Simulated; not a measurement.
# 1T-ZrS2 monolayer: molecular dynamics, part 3 of 3

Purpose: to see how the atoms of the slab or sheet move when hot. The start is relaxed first. Runs: 210 steps of 2 fs at constant energy, with velocities drawn for 600 K; 280 steps of 3 fs under a Langevin thermostat at 450 K. The slab cell is 3×3, 1 layer thick.

DFT LDA, plane waves, PAW, scalar-relativistic, no spin polarisation. Earlier steps stand in the parts before.

## 11. Snapshots as a file

Positions (Å) and forces (eV/Å):

```xyz
27
Lattice="11.040 0.000 0.000 -5.520 9.561 0.000 0.000 0.000 13.900" Properties=species:S:1:pos:R:3:forces:R:3 pbc="T T T" time_fs=210.0 T=404 dE=0.7117
Zr    0.139   -0.107    2.567    0.555    0.608    0.492
S     1.835    1.199    3.882    0.017   -0.277   -0.766
S     0.030    2.163    1.051   -0.804   -0.479   -0.548
Zr   -1.727    3.137    2.557   -0.741    0.505   -0.557
S     0.071    4.324    3.863    0.168   -0.264    0.241
S    -1.687    5.338    0.913    0.433    0.038    0.126
Zr   -3.481    6.379    2.050   -0.573   -0.798    0.861
S    -1.845    7.504    3.739   -0.401   -1.036   -0.009
S    -3.723    8.568    0.953   -0.050    0.313   -0.003
Zr    3.860   -0.101    2.365   -0.517    0.942   -0.566
S     5.468    0.933    3.860    0.393    0.537   -0.105
S     3.713    1.964    0.816    0.047    0.811    1.247
Zr    1.820    3.174    2.211    1.418   -1.179    0.762
S     3.629    4.222    3.745    0.158   -0.568    0.545
S     1.912    5.325    1.106   -0.275    1.167   -0.219
Zr    0.153    6.317    2.532   -0.283    0.464   -0.651
S     1.824    7.707    3.922   -0.189   -1.255    0.364
S     0.057    8.509    0.906    0.494   -0.041    0.523
Zr    7.507   -0.091    2.357   -0.188    1.105   -0.807
S     9.274    1.180    3.868   -0.376   -1.036    0.149
S     7.450    2.233    1.094   -0.196   -0.343    0.139
Zr    5.535    3.034    2.491    0.081    0.613   -0.466
S     7.395    4.432    3.676   -0.163   -0.211   -0.074
S     5.347    5.267    1.086    0.547    0.435    0.356
Zr    3.785    6.407    2.693    0.953   -0.531    0.213
S     5.570    7.554    4.083   -0.200   -0.359   -0.757
S     3.798    8.331    1.143   -0.310    0.837   -0.492
27
Lattice="11.040 0.000 0.000 -5.520 9.561 0.000 0.000 0.000 13.900" Properties=species:S:1:pos:R:3:forces:R:3 pbc="T T T" time_fs=420.0 T=524 dE=1.0831
Zr    0.056    0.056    2.440   -0.487    0.044   -0.333
S     1.894    1.091    3.843   -0.091   -0.337    0.462
S     0.096    2.302    1.264   -0.001   -0.889   -0.350
Zr   -1.766    3.326    2.638    0.591   -0.524   -0.635
S     0.067    4.225    3.934   -0.165    0.530    0.735
S    -1.704    5.273    1.190   -0.133   -0.021   -0.278
Zr   -3.807    6.449    2.192   -0.043    0.127   -0.269
S    -1.964    7.351    3.653    0.065    0.521    0.807
S    -3.560    8.444    0.778   -0.326    0.374    1.179
Zr    3.696    0.010    2.534    0.370   -0.018   -0.723
S     5.585    0.943    3.912   -0.054    0.084    0.064
S     3.739    2.264    1.183   -0.058   -0.456    0.100
Zr    2.046    3.276    2.633    0.027   -0.551    0.260
S     3.736    4.393    4.176   -0.079   -0.535   -0.696
S     1.813    5.392    1.355    0.370   -0.581   -1.825
Zr    0.127    6.484    2.623   -0.646    0.674    0.472
S     2.002    7.505    3.940   -1.230    0.735    0.653
S     0.141    8.621    1.147   -0.831   -0.969    0.012
Zr    7.567    0.093    2.285    0.171   -0.138    0.505
S     9.295    0.957    3.942    0.044   -0.094   -0.653
S     7.246    2.103    1.008    0.262    0.788    0.597
Zr    5.655    3.094    2.751   -1.038   -0.151   -1.105
S     7.388    4.173    3.869    0.190    1.089    1.029
S     5.260    5.330    1.167    1.023   -0.755   -0.299
Zr    3.621    6.378    2.637    1.734    0.348    0.259
S     5.736    7.398    3.932   -0.206    0.445   -0.808
S     3.719    8.457    0.932    0.541    0.259    0.841
27
Lattice="11.040 0.000 0.000 -5.520 9.561 0.000 0.000 0.000 13.900" Properties=species:S:1:pos:R:3:forces:R:3 pbc="T T T" time_fs=630.0 T=409 dE=1.0930
Zr   -0.088   -0.016    2.237   -0.006    1.164    0.751
S     1.971    0.912    3.848   -0.251    0.422   -0.093
S     0.304    2.294    1.110   -0.655   -0.283    0.054
Zr   -1.455    3.295    2.559   -0.961   -1.272    0.324
S     0.081    4.148    4.178    0.470    0.458   -0.052
S    -1.720    5.362    1.407    0.068    0.737   -0.807
Zr   -3.760    6.524    2.481    0.334   -0.751   -0.144
S    -1.879    7.495    3.905   -0.311    0.516    0.615
S    -3.503    8.459    0.884   -0.442    0.153    0.589
Zr    3.707   -0.008    2.389   -0.021    0.275    0.046
S     5.511    1.037    4.021    0.183   -0.683   -0.225
S     3.930    2.171    1.135   -0.330    0.295    0.701
Zr    2.179    3.097    2.630   -0.268   -0.381   -0.004
S     3.591    4.452    4.078    0.808   -0.038    0.004
S     1.818    5.378    1.507   -0.730   -0.388   -1.417
Zr    0.083    6.431    2.984   -0.299   -0.700   -0.111
S     1.992    7.655    3.974    0.180   -0.395    0.955
S     0.054    8.253    1.186    0.179    0.299   -0.075
Zr    7.306   -0.102    2.433    0.362    1.871   -0.120
S     9.351    1.095    3.970    0.326   -0.493   -1.559
S     7.348    2.263    1.415    0.330   -0.096   -0.138
Zr    5.753    3.209    2.985    0.160    0.320   -0.414
S     7.518    4.532    4.017   -0.212   -0.439    0.140
S     5.501    5.250    1.240    0.157    0.149   -0.013
Zr    3.710    6.410    2.441    0.747   -0.322    0.226
S     5.465    7.627    3.823    0.306    0.068    0.065
S     3.656    8.671    0.817   -0.125   -0.484    0.700
27
Lattice="11.040 0.000 0.000 -5.520 9.561 0.000 0.000 0.000 13.900" Properties=species:S:1:pos:R:3:forces:R:3 pbc="T T T" time_fs=840.0 T=497 dE=1.1875
Zr    0.016   -0.169    2.426   -0.464    0.534    0.052
S     1.844    1.004    3.809    0.595    0.105   -0.291
S     0.025    2.093    0.995    0.376    0.068    0.026
Zr   -1.691    3.226    2.221    0.261    0.273    0.684
S     0.105    4.009    3.829   -1.176    0.353    1.145
S    -1.653    5.498    1.181   -0.455   -0.371    0.482
Zr   -3.800    6.305    2.543    0.527    0.876    0.354
S    -1.722    7.597    4.167   -0.809    0.452   -0.017
S    -3.520    8.436    1.137   -0.715   -0.059   -0.739
Zr    3.719    0.048    2.276    0.527    0.573    1.289
S     5.600    1.262    4.019   -0.288   -0.643    0.143
S     3.948    2.298    1.135   -0.487   -0.444    0.291
Zr    1.888    3.168    2.530    0.705   -0.439   -1.274
S     3.591    4.203    4.023    0.400   -0.094    0.603
S     1.968    5.450    1.285   -0.570   -0.533   -0.131
Zr   -0.113    6.382    3.009    0.750    0.542   -0.310
S     1.999    7.609    4.243   -0.632   -0.090   -0.327
S     0.028    8.231    1.421    0.712    0.925   -0.399
Zr    7.472    0.287    2.756    0.601   -1.019    0.087
S     9.446    1.067    4.072   -0.780    0.389   -1.223
S     7.325    2.341    1.168   -0.100   -0.848    0.189
Zr    5.644    3.328    2.791   -0.580   -0.188   -0.298
S     7.504    4.453    4.015    0.195   -0.635    0.046
S     5.436    5.447    1.255    0.255   -0.229    0.012
Zr    3.503    6.341    2.822    0.446    0.885    0.192
S     5.608    7.648    4.074    0.348   -0.833   -0.505
S     3.508    8.476    1.279    0.357    0.445   -0.082
```

Reading of run 2. Against a set 450 K the second half averages 469 K with a spread of 64 K (in equilibrium 27 atoms would scatter by about 71 K, over a far longer run). The farthest move is 0.64 Å, against a mean nearest distance of 2.5 Å at the start: no atom has changed site so far.

## 12. Outcome

What follows sums up all 3 parts.

| quantity | value |
| --- | --- |
| relaxation of the start | 1 moves, 0.314 eV lower |
| run 1: length | 210 steps of 2 fs |
| run 1: temperature, first and last step | 600 and 422 K |
| run 1: temperature, second half | mean 329 K, from 237 to 423 K |
| run 1: potential energy, second half | +34 meV/atom from this run's first step |
| run 1: largest change of the total energy | 0.11 meV/atom |
| run 1: mean square displacement, second half | Zr 0.031, S 0.023 Å² |
| run 2: length | 280 steps of 3 fs |
| run 2: temperature, first and last step | 433 and 497 K |
| run 2: temperature, second half | mean 469 K, from 345 to 635 K |
| run 2: potential energy, second half | +40 meV/atom from this run's first step |
| run 2: mean square displacement, second half | Zr 0.077, S 0.056 Å² |

**Reading.** Mean temperatures of the second halves: 329 K, 469 K. In the last run: the farthest move is 0.64 Å, against a mean nearest distance of 2.5 Å at the start: no atom has changed site so far. Averages from a run of 840 fs with 27 atoms are rough. The settings are cheap ones for dynamics (low accuracy level or one k-point).

Wall-clock times with 27 atoms in the input: LDA relaxation, 16 s; LDA dynamics run (2 runs), 8 to 16 min each. They ran on 2 threads of Intel Xeon 6975P-C (Granite Rapids). Launch command: `dft run input.yaml --threads 2 --pin off --max-ram 5120MiB --backend cpu --events-out ev --progress --plain --runs-dir out`. The times give a sense of scale, and aren't a controlled comparison. The hosts were shared with other jobs. The program was a development build.
